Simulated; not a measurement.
# Lu2Al: from a guess to a relaxed structure, part 2 of 2

The task: take a trial cell of Lu2Al to zero force and stress.

DFT PBE, scalar-relativistic, plane waves, PAW. Earlier steps stand in the parts before.

## 4. Relaxation on the finer mesh

The end of the coarse run is made exact in the group found at a tolerance of 0.06 Å and reduced to its primitive cell.

input.yaml

```yaml
crystal:
  lattice:
    - [0.0, 3.4941240069, 3.4941240069]
    - [3.4941240069, 0.0, 3.4941240069]
    - [3.4941240069, 3.4941240069, 0.0]
  atoms:
    - { symbol: Lu, position: [0.25, 0.25, 0.25] }
    - { symbol: Lu, position: [0.75, 0.75, 0.75] }
    - { symbol: Al, position: [0.0, 0.0, 0.0] }
basis:
  ecutwfc: 420
kpoints:
  mp_grid: { grid: [12, 12, 12] }
hamiltonian:
  xc: pbe
scf:
  occupations: { method: gaussian, width: 0.1 }
output:
  forces: true
  stress: true
  eigenvalues: true
relax:
  adjacent_minimum: "off"
  f_tol: 0.01
  max_steps: 80
  cell: { stress_tol: 0.05 }
```

Run with:

```sh
dft run input.yaml --threads 1 --pin off --max-ram 2048MiB --backend cpu --events-out ev --progress --plain --runs-dir out
```

Standard output, shortened:

```text
Warning: RAYON_NUM_THREADS=1 ignored (pool sized by the plan → 1); use --threads N
[...]
Pseudopotentials: kind: paw
Pseudopotential: Lu, paw, valence charge 25, recommended cutoff 420 eV (normal), Lu.paw
Pseudopotential: Al, paw, valence charge 3, recommended cutoff 420 eV (normal), Al.paw
Functional definition: PBE
[...]
Crystal: 3 atoms, lattice volume = 85.319 Å³
Basis set: ecut = 420 eV, 1687 PW (Γ), exchange–correlation on 72×72×72 points (8 copies of the dense FFT grid, shifted against one another)
Bands: 32, of which v1, the nominal top of the filled ones, is band 27 counted from 1 (26 counted from 0)
Symmetry: 48 space group operations
Space group: Fm-3m (ITA 225), of the structure as read, at distance tolerance 4.4e-5 Å
k-points: 72 of 1728
[...]
SCF iter   1: F=—  HF=-30002.358797 eV  |F-HF|=—  |Δ(HF+E_count)|=         —  Δρ=3.31e-3  dr2=1.54e-2  ethr=1.77e-3  ⟨swp⟩=5.9  Hψ=10194  notcnv=0
[...]
  atom   3  Al    -0.00000000    -0.00000000     0.00000000
[...]
--- Stress (GPa, compression-positive) ---
        0.000727      -0.000000      -0.000000
       -0.000000       0.000727      -0.000000
       -0.000000      -0.000000       0.000727
  P = ⅓ Tr σ = 0.0007 GPa (0.007 kbar)
--- Band table (eV; the first three rows and the last of 72) ---
[...]
--- Relaxed structure (3 steps of the walk, 3 accepted, 1 SCFs on fresh bases) ---
  F+E_penalty+E_count = -30002.35018672 eV   max|allowed force component| = 1.033e-16 eV/Å   (the final SCF, on the basis selected at the relaxed cell)
  cell:  # Å, volume = 85.5449 Å³
    - [8.869131944758885e-34, 3.4972070516980174, 3.4972070516980174]
    - [3.4972070516980174, 6.369215041119491e-36, 3.4972070516980174]
    - [3.4972070516980174, 3.4972070516980174, 1.799303249116255e-34]
  atoms:
    - { symbol: Lu, position: [0.25, 0.25, 0.25] }
    - { symbol: Lu, position: [0.7499999999999999, 0.7499999999999999, 0.7499999999999999] }
    - { symbol: Al, position: [1.678453357507592e-34, -7.999925922898217e-35, -1.6459177736106378e-34] }
```

Wall time 56 s (1 thread of Arm Neoverse V1, shared host); peak memory 0.46 GiB.

The steps of the relaxation:

| step | energy from step 1 (eV/cell) | largest force component (eV/Å) | pressure (GPa) | volume (Å³) |
| --- | --- | --- | --- | --- |
| 1 | 0.0000 | 0.0000 | 0.14 | 85.32 |
| 2 | 0.0000 | 0.0000 | -0.05 | 85.63 |
| 3 | 0.0000 | 0.0000 | 0.00 | 85.54 |
| 4 | -0.0001 | 0.0000 | 0.00 | 85.54 |

Step 1 is the start. Step 4 repeats the geometry before it on a plane-wave basis chosen anew for that cell, so its energy need not be comparable with the rows above.

Lengths and angles in the start's conventional setting:

|  | before | after | change |
| --- | --- | --- | --- |
| a (Å) | 6.988 | 6.994 | +0.1 % |
| b (Å) | 6.988 | 6.994 | +0.1 % |
| c (Å) | 6.988 | 6.994 | +0.1 % |
| volume (Å³/atom) | 28.44 | 28.51 | +0.3 % |
| shortest distance (Å) | 3.026 | 3.029 | +0.1 % |
| space group (0.01 Å) | Fm-3m | Fm-3m | same |

The run keeps the 48 symmetry operations of the start, so it could not have lowered the symmetry.

## 5. Variant: dispersion d3bjatm

input.yaml

```yaml
crystal:
  lattice:
    - [0.0, 3.4972070517, 3.4972070517]
    - [3.4972070517, 0.0, 3.4972070517]
    - [3.4972070517, 3.4972070517, 0.0]
  atoms:
    - { symbol: Lu, position: [0.25, 0.25, 0.25] }
    - { symbol: Lu, position: [0.75, 0.75, 0.75] }
    - { symbol: Al, position: [0.0, 0.0, 0.0] }
basis:
  ecutwfc: 420
kpoints:
  mp_grid: { grid: [12, 12, 12] }
hamiltonian:
  xc: pbe
  dispersion: d3bjatm
scf:
  occupations: { method: gaussian, width: 0.1 }
output:
  forces: true
  eigenvalues: true
  stress: true
```

Run with:

```sh
dft run input.yaml --threads 1 --pin off --max-ram 2048MiB --backend cpu --events-out ev --progress --plain --runs-dir out
```

Standard output, shortened:

```text
Warning: RAYON_NUM_THREADS=1 ignored (pool sized by the plan → 1); use --threads N
[...]
[... 4 set-up lines as earlier in the session ...]
[...]
Crystal: 3 atoms, lattice volume = 85.545 Å³
Basis set: ecut = 420 eV, 1687 PW (Γ), exchange–correlation on 72×72×72 points (8 copies of the dense FFT grid, shifted against one another)
Bands: 32, of which v1, the nominal top of the filled ones, is band 27 counted from 1 (26 counted from 0)
[... 2 set-up lines as earlier in the session ...]
k-points: 72 of 1728
[...]
SCF iter   1: F=—  HF=-30003.204103 eV  |F-HF|=—  |Δ(HF+E_count)|=         —  Δρ=3.32e-3  dr2=1.55e-2  ethr=1.77e-3  ⟨swp⟩=5.9  Hψ=10185  notcnv=0
[...]
SCF iter   9: F=-30003.195140 eV  HF=-30003.195140 eV  |F-HF|=1.69e-9  |Δ(HF+E_count)|=   3.61e-8  Δρ=2.13e-6  dr2=9.58e-9  ethr=1.89e-10  ⟨swp⟩=10.4  Hψ=14188  notcnv=0
[...]
SCF converged after 9 iterations
Free energy (F): -30003.195140 eV
[...]
E sigma→0 (E₀):  -30003.183946 eV
Entropy (-TS):   -0.022388 eV (-7.463 meV/atom)
Fermi energy:    10.287109 eV
[...]
--- Forces (eV/Å), atoms counted from 1 ---
  atom   1  Lu     0.00000000     0.00000000     0.00000000
  atom   2  Lu    -0.00000000     0.00000000    -0.00000000
  atom   3  Al    -0.00000000     0.00000000    -0.00000000
[...]
--- Stress (GPa, compression-positive) ---
       -1.567151      -0.000000       0.000000
        0.000000      -1.567151      -0.000000
        0.000000      -0.000000      -1.567151
  P = ⅓ Tr σ = -1.5672 GPa (-15.672 kbar)
--- Band table (eV; the first three rows and the last of 72) ---
[...]
```

Wall time 15 s (1 thread of Arm Neoverse V1, shared host); peak memory 0.44 GiB.

| run | ending | energy change | pressure (GPa) | gap (eV) | force (eV/Å) | cycles | time |
| --- | --- | --- | --- | --- | --- | --- | --- |
| step 4 | converged | 0 | 0.0 | 0.00 | 0.00 | - | 56 s |
| variant | converged | -281.7 meV/atom (offset of the dispersion model) | -1.6 | 0.00 | 0.00 | 9 | 15 s |

Changing the dispersion term moves the energy by -281.7 meV/atom, and the pressure goes from 0.0 to -1.6 GPa. The dispersion term adds attraction between atoms and pulls the pressure down.

## 6. Outcome

What follows sums up all 2 parts. Changes of volume or cell count from the first structure of part 1.

| quantity | value |
| --- | --- |
| symmetry at the end (tolerance 0.05 Å) | space group Fm-3m (No. 225) |
| conventional cell | a = 6.994 Å, b = 6.994 Å, c = 6.994 Å, α = 90.00°, β = 90.00°, γ = 90.00° |
| volume | 28.51 Å³/atom |
| energy over the elements | +0.01 eV/atom |
| gap on the mesh | none (metal) |

**Reading.** The space group Fm-3m (No. 225) is kept, and the volume per atom grows by 21.7 % from the first guess. The formation energy of this structure is too near zero to say whether it is bound against the elements. No finished test with a distortion of lower symmetry is shown, so the end may be a saddle point. Spin-orbit coupling is left out for Lu.
